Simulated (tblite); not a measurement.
# CdNH3S (SMILES [NH2][Cd][SH]) at GFN1-xTB

What is the vertical singlet–triplet gap of CdNH3S at GFN1-xTB? The job is set up through an ASE script.

Program for the calculation: tblite 0.8.0.

16 further runs of the same task are left out: 16 set aside as unsound or not needed.

### Step 1. The structure to begin with

CdNH3S has 6 atoms, charge 0, and is taken as a singlet. SMILES: `[NH2][Cd][SH]`. The shape comes from GFN2-xTB, which is rough for such elements, and wasn't checked as a minimum.

Bond lengths: N1–Cd2 2.052 Å, Cd2–S3 2.400 Å, N1–H4 1.019 Å, N1–H5 1.021 Å, S3–H6 1.326 Å. Angles: N1–Cd2–S3 132.1°, Cd2–N1–H4 112.8°, Cd2–N1–H5 110.8°, Cd2–S3–H6 98.2°, H4–N1–H5 104.8°.

### Step 2. Energy and forces at GFN1-xTB

calc.py

```python
"""GFN1-xTB energy and gradient with ASE"""
import json
import numpy as np
from ase import Atoms
from ase.units import Bohr
from tblite.ase import TBLite
from ase.units import Debye

mol = Atoms(["N", "Cd", "S", "H", "H", "H"], positions=Bohr * np.array([
    [-1.925366, -0.399734, -2.417923],
    [0.618413, -0.624611, 0.499776],
    [1.865046, 2.357320, 3.680374],
    [-3.014302, -1.979847, -2.584238],
    [-1.013403, -0.249028, -4.111553],
    [3.469632, 0.895900, 4.933565],
]))
start = mol.get_positions()

mol.calc = TBLite(method="GFN1-xTB", accuracy=0.1, spin_polarization=1.0, verbosity=0)
print(f"Energy: {mol.get_potential_energy():.6f} eV")
print(f"Dipole: {np.linalg.norm(mol.get_dipole_moment()) / Debye:.4f} D")
print("Charges:", np.round(mol.get_charges(), 4))
print("Forces (eV/angstrom):")
for a, F in zip(mol, mol.get_forces()):
    print(f"{a.symbol:<2} {F[0]:11.6f} {F[1]:11.6f} {F[2]:11.6f}")
json.dump(dict(energy=mol.get_potential_energy(), forces=mol.get_forces().tolist(), dipole=mol.get_dipole_moment().tolist(), charges=mol.get_charges().tolist(),
               symbols=mol.get_chemical_symbols(), start=start.tolist(), final=mol.positions.tolist()), open("results.json", "w"))
```

Run with:

```console
$ python calc.py
```

What it wrote:

```text
Energy: -253.983436 eV
Dipole: 4.5870 D
Charges: [-0.5831  0.3996 -0.2836  0.1767  0.1777  0.1126]
Forces (eV/angstrom):
N    -0.458840   -0.014332   -0.657452
Cd    0.329557    0.179064    0.451239
S    -0.051078   -0.271081   -0.197031
H     0.209633    0.131820    0.097783
H    -0.018939   -0.064811    0.305864
H    -0.010333    0.039340   -0.000403
```

Run time: 0.21 s. Hardware: 1 thread of Intel Xeon at 2.70GHz, shared host.

### Step 3. The triplet, same level

run.py

```python
import json
import numpy as np
from ase import Atom, Atoms
from tblite.ase import TBLite
from ase.units import Debye

molecule = Atoms([
    Atom("N", (-1.018860, -0.211530, -1.279510)),
    Atom("Cd", (0.327250, -0.330530, 0.264470)),
    Atom("S", (0.986940, 1.247440, 1.947570)),
    Atom("H", (-1.595100, -1.047690, -1.367520)),
    Atom("H", (-0.536270, -0.131780, -2.175740)),
    Atom("H", (1.836050, 0.474090, 2.610730)),
])
start = molecule.get_positions()

molecule.calc = TBLite(
    method="GFN1-xTB",
    charge=0,
    multiplicity=3,
    accuracy=0.1,
    spin_polarization=1.0,
)
print(f"Energy: {molecule.get_potential_energy():.6f} eV")
print(f"Dipole: {np.linalg.norm(molecule.get_dipole_moment()) / Debye:.4f} D")
for a, q in zip(molecule, molecule.get_charges()):
    print(f"{a.symbol}{a.index + 1} {q:+.4f}")
print("Forces (eV/angstrom):")
for a, F in zip(molecule, molecule.get_forces()):
    print(f"{a.symbol:<2} {F[0]:11.6f} {F[1]:11.6f} {F[2]:11.6f}")
json.dump(dict(energy=molecule.get_potential_energy(), forces=molecule.get_forces().tolist(), dipole=molecule.get_dipole_moment().tolist(), charges=molecule.get_charges().tolist(),
               symbols=molecule.get_chemical_symbols(), start=start.tolist(), final=molecule.positions.tolist()), open("results.json", "w"))
```

Run with:

```console
$ python run.py
```

What it wrote:

```text
------------------------------------------------------------
  cycle        total energy    energy error   density error
------------------------------------------------------------
      1     -9.060802066667  -9.1100636E+00   4.7105600E-01
      2     -9.058499022037   2.3030446E-03   3.3845521E-01
      3     -9.114462368596  -5.5963347E-02   2.5981265E-01
      4     -9.191821149779  -7.7358781E-02   1.6088773E-01
      5     -9.229073237530  -3.7252088E-02   1.8336333E-02
      6     -9.225847543695   3.2256938E-03   5.4026000E-02
      7     -9.213497736028   1.2349808E-02   9.0085028E-02
      8     -9.227925154771  -1.4427419E-02   3.5512551E-02
      9     -9.230313124565  -2.3879698E-03   3.6052173E-03
     10     -9.230320321293  -7.1967277E-06   3.2169738E-03
     11     -9.230340784249  -2.0462956E-05   5.4131685E-04
     12     -9.230341073551  -2.8930242E-07   3.7926909E-04
     13     -9.230341156184  -8.2633443E-08   3.2906353E-04
     14     -9.230341314687  -1.5850221E-07   1.6678144E-04
     15     -9.230341367305  -5.2618132E-08   3.3928514E-05
     16     -9.230341369617  -2.3122269E-09   4.6444376E-07
------------------------------------------------------------

 total:                                   0.005 sec
Energy: -251.170382 eV
Dipole: 3.2405 D
N1 -0.4444
Cd2 +0.1997
S3 -0.2274
H4 +0.1795
H5 +0.1819
H6 +0.1106
Forces (eV/angstrom):
N    -2.277848    0.475041   -2.656683
Cd    1.634029   -2.179064    0.746176
S     0.493285    1.582203    1.476193
H     0.290647    0.139762    0.189852
H    -0.022945   -0.038563    0.379355
H    -0.117168    0.020622   -0.134892
```

Wall time 0.22 s (1 thread of Intel Xeon at 2.70GHz, shared host).

### Step 4. What came out

At GFN1-xTB:

| quantity | value |
| --- | --- |
| singlet: total energy | -9.33372 Eh |
| singlet: dipole moment | 4.59 D |
| singlet: largest force on an atom | 0.802 eV/Å |
| triplet: total energy | -9.23034 Eh |
| triplet: dipole moment | 3.24 D |
| triplet: largest force on an atom | 3.532 eV/Å |
| vertical energy of the triplet above the singlet | 2.813 eV |

In words: At this shape the triplet lies 2.81 eV (271 kJ/mol) above the singlet. The largest force (singlet) is 0.80 eV/Å: the shape isn't a stationary point for this species at this level.
